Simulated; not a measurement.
# TiAl4Ni3: from a guess to a relaxed structure, part 4 of 4

Where does this trial cell of TiAl4Ni3 go when cell and atoms are let free?

DFT PBE, scalar-relativistic, plane waves, PAW. Earlier steps stand in the parts before.

## (5) Variant: ecutwfc 400 eV, chi_scale 0.0

Input file input.yaml:

```yaml
crystal:
  lattice:
    - [6.0257076186, 0.0, 0.0]
    - [0.0, 6.0257076186, 0.0]
    - [0.0, 0.0, 2.9185850608]
  atoms:
    - { symbol: Ti, position: [0.5, 0.5, 0.5] }
    - { symbol: Al, position: [0.2349456907, 0.7650543093, 0.0] }
    - { symbol: Al, position: [0.2349456907, 0.2349456907, 0.0] }
    - { symbol: Al, position: [0.7650543093, 0.7650543093, 0.0] }
    - { symbol: Al, position: [0.7650543093, 0.2349456907, 0.0] }
    - { symbol: Ni, position: [0.5, 0.0, 0.5] }
    - { symbol: Ni, position: [0.0, 0.0, 0.5] }
    - { symbol: Ni, position: [0.0, 0.5, 0.5] }
basis:
  ecutwfc: "400 eV"
kpoints:
  mp_grid: { grid: [6, 6, 14] }
hamiltonian:
  xc: pbe
scf:
  occupations: { method: gaussian, width: 0.1 }
  initial_density: { chi_scale: 0.0 }
output:
  forces: true
  eigenvalues: true
  stress: true
```

Command:

```sh
$ dft run input.yaml --threads 1 --pin off --max-ram 2560MiB --backend cpu --events-out ev --progress --plain --runs-dir out
```

Output, shortened:

```text
Warning: basis.ecutwfc = 400 eV is below the records' recommended 420 eV, and the density's cutoff is lower with it unless basis.ecutrho_ratio is high enough to keep the records' density cutoff: compare with a run at a higher cutoff
Warning: RAYON_NUM_THREADS=1 ignored (pool sized by the plan → 1); use --threads N
[...]
Pseudopotentials: kind: paw
Pseudopotential: Ti, paw, valence charge 12, recommended cutoff 420 eV (normal), Ti.paw
Pseudopotential: Al, paw, valence charge 3, recommended cutoff 420 eV (normal), Al.paw
[...]
  atom   2  Al    -0.00104312     0.00104312     0.00000000
  atom   3  Al    -0.00104312    -0.00104312     0.00000000
  atom   4  Al     0.00104312     0.00104312     0.00000000
  atom   5  Al     0.00104312    -0.00104312     0.00000000
  atom   6  Ni    -0.00000000    -0.00000000     0.00000000
  atom   7  Ni    -0.00000000     0.00000000     0.00000000
  atom   8  Ni     0.00000000     0.00000000     0.00000000
[...]
--- Stress (GPa, compression-positive) ---
        0.010987       0.000000       0.000000
        0.000000       0.010987       0.000000
        0.000000       0.000000       0.018138
  P = ⅓ Tr σ = 0.0134 GPa (0.134 kbar)
--- Band table (eV; the first three rows and the last of 80) ---
[...]
```

It took 48 s on 1 thread of Intel Xeon at 2.50GHz (Skylake/Cascade Lake), shared host; peak memory 0.55 GiB.

| run | ending | energy change | pressure (GPa) | gap (eV) | force (eV/Å) | cycles | time |
| --- | --- | --- | --- | --- | --- | --- | --- |
| step 4 | converged | 0 | 0.0 | 0.00 | 0.00 | - | 4.8 min |
| variant | converged | +0.5 meV/atom | 0.0 | 0.00 | 0.00 | 10 | 48 s |

Changing the cutoff and start leaves the energy as it was (+0.5 meV/atom).

## (6) Outcome

What follows sums up all 4 parts. Changes of volume or cell count from the first structure of part 1.

```
                              quantity                                                                      value
symmetry at the end (tolerance 0.05 Å)                                               space group P4/mmm (No. 123)
                     conventional cell  a = 6.026 Å, b = 6.026 Å, c = 2.919 Å, α = 90.00°, β = 90.00°, γ = 90.00°
                                volume                                                              13.25 Å³/atom
              energy over the elements                                                              -0.50 eV/atom
                       gap on the mesh                                                               none (metal)
```

What this shows: The space group P4/mmm (No. 123) is kept, and the volume per atom shrinks by 0.9 % from the first guess. It lies below the elements, which doesn't yet make it stable: competing phases were not computed in this session. No finished test with a distortion of lower symmetry is shown, so the end may be a saddle point. A spin-polarised run here lost its starting moments, which speaks against magnetism, though one start doesn't rule it out. Other magnetic orders were not searched.
